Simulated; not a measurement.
# Perovskite CsCaF3, cell of 5 atoms

Aim: the perfect cell at several levels of theory (PBEsol, HSE06 and r²SCAN), as the reference that defects and stacks are counted from.

Method: density functional theory, PAW datasets, plane waves.

## Step 1: The system as built

5 atoms (1 Cs, 1 Ca, 3 F); a = 4.494 Å, b = 4.494 Å, c = 4.494 Å, α = 90.00°, β = 90.00°, γ = 90.00°.

The runs, in order: (2) PBEsol single point at a 5×5×5 mesh, on 7 threads of Arm Neoverse-V2; (3) HSE06 single point at a 5×5×5 mesh, on 7 threads of Arm Neoverse-V2; (4) r²SCAN single point at a 5×5×5 mesh, on 7 threads of Arm Neoverse-V2.

Coordinates:

```
Cs Ca F
1.0
     4.49441    0.00000    0.00000
     0.00000    4.49441    0.00000
     0.00000    0.00000    4.49441
Cs Ca F
1 1 3
Direct
  0.00000 0.00000 0.00000
  0.50000 0.50000 0.50000
  0.50000 0.50000 0.00000
  0.00000 0.50000 0.50000
  0.50000 0.00000 0.50000
```

## Step 2: PBEsol on the given atoms

Contents of in.yaml:

```yaml
crystal:
  lattice:
    - [4.494414, 0.000000, 0.000000]
    - [0.000000, 4.494414, 0.000000]
    - [0.000000, 0.000000, 4.494414]
  atoms:
    - { symbol: Cs, position: [0.000000, 0.000000, 0.000000] }
    - { symbol: Ca, position: [0.500000, 0.500000, 0.500000] }
    - { symbol: F, position: [0.500000, 0.500000, 0.000000] }
    - { symbol: F, position: [0.000000, 0.500000, 0.500000] }
    - { symbol: F, position: [0.500000, 0.000000, 0.500000] }
kpoints:
  mp_grid: { grid: [5, 5, 5] }
  band_path: { path: [VBM, CBM], npoints: 2 }
hamiltonian:
  xc: pbesol
scf:
  occupations: { method: fermi_dirac, width: 0.01 }
output:
  forces: true
  eigenvalues: true
  stress: true
  populations: true
```

Launch:

```bash
dft run in.yaml --threads 7 --pin off --max-ram 13300MiB --runs-dir r --events-out ev --progress --plain
```

Only the run's report was kept, not its log:

| item | value |
| --- | --- |
| plane waves | 1791 |
| k points | 10 |
| bands | 25 |
| electrons | 40 |
| SCF iterations | 6 |
| free energy (eV) | -9789.8775 |
| E at zero smearing (eV) | -9789.8775 |
| Fermi energy (eV) | 6.250 |
| largest force (eV/Å) | 0.000 on atom 1 |
| pressure (GPa) | -0.03 |

It took 1.2 s on 7 threads of Arm Neoverse-V2, shared host; peak memory 0.55 GiB.

At a 5×5×5 mesh the filled levels end at 2.683 eV and the empty ones begin at 9.792 eV, a spacing of 7.11 eV.

Between the zone's band edges, which the band path joins, the gap is 7.093 eV.

## Step 3: HSE06 on the same atoms

in.yaml, as its differences from that of step 2:

```diff
@@ -15,3 +15,3 @@
 hamiltonian:
-  xc: pbesol
+  xc: hse06
 scf:
@@ -21,3 +21,2 @@
   eigenvalues: true
-  stress: true
   populations: true
```

Launch:

```bash
dft run in.yaml --threads 7 --pin off --max-ram 13300MiB --runs-dir r --events-out ev --progress --plain
```

From the report of the run (the log itself wasn't saved):

| item | value |
| --- | --- |
| plane waves | 1791 |
| k points | 10 |
| bands | 25 |
| electrons | 40 |
| SCF iterations | 12 |
| outer exchange loops | 2 |
| free energy (eV) | -9926.9583 |
| E at zero smearing (eV) | -9926.9583 |
| Fermi energy (eV) | 5.911 |
| largest force (eV/Å) | 0.000 on atom 1 |

Run time: 5.8 min. Hardware: 7 threads of Arm Neoverse-V2, shared host; peak memory 2.5 GiB.

Spacing of the frontier levels at a 5×5×5 mesh: 9.33 eV (1.237 to 10.571 eV).

Between the zone's band edges, which the band path joins, the gap is 9.334 eV.

## Step 4: r²SCAN on the same atoms

in.yaml, as its differences from that of step 3:

```diff
@@ -15,3 +15,3 @@
 hamiltonian:
-  xc: hse06
+  xc: r2scan
 scf:
```

Launch:

```bash
dft run in.yaml --threads 7 --pin off --max-ram 13300MiB --runs-dir r --events-out ev --progress --plain
```

The log of this run was not kept. Its report gave:

| item | value |
| --- | --- |
| plane waves | 2325 |
| k points | 10 |
| bands | 25 |
| electrons | 40 |
| SCF iterations | 7 |
| free energy (eV) | -9946.8624 |
| E at zero smearing (eV) | -9946.8624 |
| Fermi energy (eV) | 6.347 |
| largest force (eV/Å) | 0.000 on atom 1 |

Wall time 2.4 s (7 threads of Arm Neoverse-V2, shared host); peak memory 0.74 GiB.

At a 5×5×5 mesh the filled levels end at 2.255 eV and the empty ones begin at 10.418 eV, a spacing of 8.16 eV.

Between the zone's band edges, which the band path joins, the gap is 8.154 eV.

## Step 5: Summary of results

```
 level                     time  top filled to lowest empty (eV)  gap over the zone (eV)  energy (eV/atom)  pressure (GPa)
PBEsol    1.2 s (7 CPU threads)                             7.11                    7.09        -1957.9755           -0.03
 HSE06  5.8 min (7 CPU threads)                             9.33                    9.33        -1985.3917               -
r²SCAN    2.4 s (7 CPU threads)                             8.16                    8.15        -1989.3725               -
```

At the same k points, PBEsol gives a spacing 2.23 eV smaller and r²SCAN gives a spacing 1.17 eV smaller than the 9.33 eV of HSE06.
